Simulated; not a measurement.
# PaAgO2 (NaFeO2 type): other levels of theory at one geometry

One table from this session's results is given with a row withheld; the runs are named, their logs left out.

Method: DFT at several levels, plane waves, PAW.

5 further runs of the same task are left out: 5 that didn't finish.

### The structure to begin with

Symmetry: R-3m, No. 166, trigonal system. The conventional cell has a = 3.627 Å, b = 3.627 Å, c = 24.753 Å, α = 90.00°, β = 90.00°, γ = 120.00°. Ag (site symmetry -3m) has 6 Ag at 3.63 Å and 6 O at 3.81 Å as nearest neighbours. Pa (site symmetry -3m) is surrounded by 6 O at 2.30 Å. O (site symmetry 3m) has 3 Pa at 2.30 Å as nearest neighbours.

As a file:

```
CELL_PARAMETERS angstrom
1.81340 1.04696 8.25084
-1.81340 1.04696 8.25084
0.00000 -2.09393 8.25084
ATOMIC_POSITIONS crystal
Ag 0.50000 0.50000 0.50000
Pa 0.00000 0.00000 0.00000
O 0.29507 0.29507 0.29507
O 0.70493 0.70493 0.70493
```

An earlier run at PBE+U (U_eff = 3 eV on Pa 5f) left this cell at 23.497 Å³/atom and 0.13 GPa (10×10×10 mesh), metallic, moments in the atoms' spheres Pa 0.77 μB.

Levels to run: PBE+U with U = 7 eV on Pa 5f; PBE+U with U = 5 eV on Pa 5f; PBE+U+SOC with U = 3 eV on Pa 5f, moments along [001]. Hardware: 2 threads of an x86-64 CPU, shared host.

Set-up of the first run:

Input file input.yaml:

```yaml
crystal:
  lattice:
    - [1.8133963597, 1.0469648764, 8.2508399038]
    - [-1.8133963597, 1.0469648764, 8.2508399038]
    - [0.0, -2.0939297528, 8.2508399038]
  atoms:
    - { symbol: Ag, position: [0.5, 0.5, 0.5] }
    - { symbol: Pa, position: [0.0, 0.0, 0.0], spin: 0.85 }
    - { symbol: O, position: [0.2950740354, 0.2950740354, 0.2950740354] }
    - { symbol: O, position: [0.7049259646, 0.7049259646, 0.7049259646] }
basis:
  ecutwfc: 420
  ecutrho_ratio: 4
kpoints:
  mp_grid: { grid: [10, 10, 10] }
hamiltonian:
  xc: pbe
  hubbard: { sites: [{ species: Pa, l: f, u_eff: 7.0 }] }
scf:
  occupations: { method: gaussian, width: 0.05 }
  lower_state_search: "off"
output:
  forces: true
  stress: true
  eigenvalues: true
  populations: true
  hubbard: { sites: [{ species: Pa, l: f }] }
  dos: { projected: true, de: 0.02 }
magnetization:
  spin_polarized: true
checkpoint:
  read: start.run
  write: ck
  compress: false
  write_wavefunctions: false
  write_every: 100000
```

start.run holds the state of a PBE+U run on this cell.

Steps of the session up to this table: PBE+U with U = 7 eV on Pa 5f; PBE+U with U = 5 eV on Pa 5f; Seeding on a coarse mesh: PBE+U+SOC with U = 3 eV on Pa 5f, moments along [001]; PBE+U+SOC with U = 3 eV on Pa 5f, moments along [001].

One of the session's tables, all rows but one given; the rest of the session is left out.

```
                                                level  pressure (GPa)  largest spin moment (μB)
                         PBE+U with U = 3 eV on Pa 5f             0.1                      0.77
                         PBE+U with U = 5 eV on Pa 5f             1.6                      0.79
                         PBE+U with U = 7 eV on Pa 5f               ?                         ?
PBE+U+SOC with U = 3 eV on Pa 5f, moments along [001]             0.0                      0.04
```

Q: Estimate the row for PBE+U with U = 7 eV on Pa 5f from the others.

**Answer.** pressure (GPa): 2.8; largest spin moment (μB): 0.80. In the column «pressure (GPa)» it is the highest.

The pressure runs from 0.0 GPa (PBE+U+SOC with U = 3 eV on Pa 5f, moments along [001]) to 2.8 GPa (PBE+U with U = 7 eV on Pa 5f); a negative pressure means that level wants a smaller cell, a positive one a larger cell. Runs that start from the base's state can stay on it, so another U may have a lower state that wasn't reached. Total energies of different levels have different zeros and can't be compared.

Limits of these values: Warnings in the runs' records: filled band counts differ across k points, seeded moment not kept, stress scf threshold loose, stability check not made.

Cost: 5 timed runs behind this (inputs of 4 atoms) needed 20 to 96 s of wall time each (median 35 s), on 2 threads (processor not recorded). For example: PBE+U single point (2 runs), 20 s each; PBE+U single point with spin-orbit coupling (2 runs), 63 to 96 s each. This isn't a like-for-like benchmark. The program was a development build.
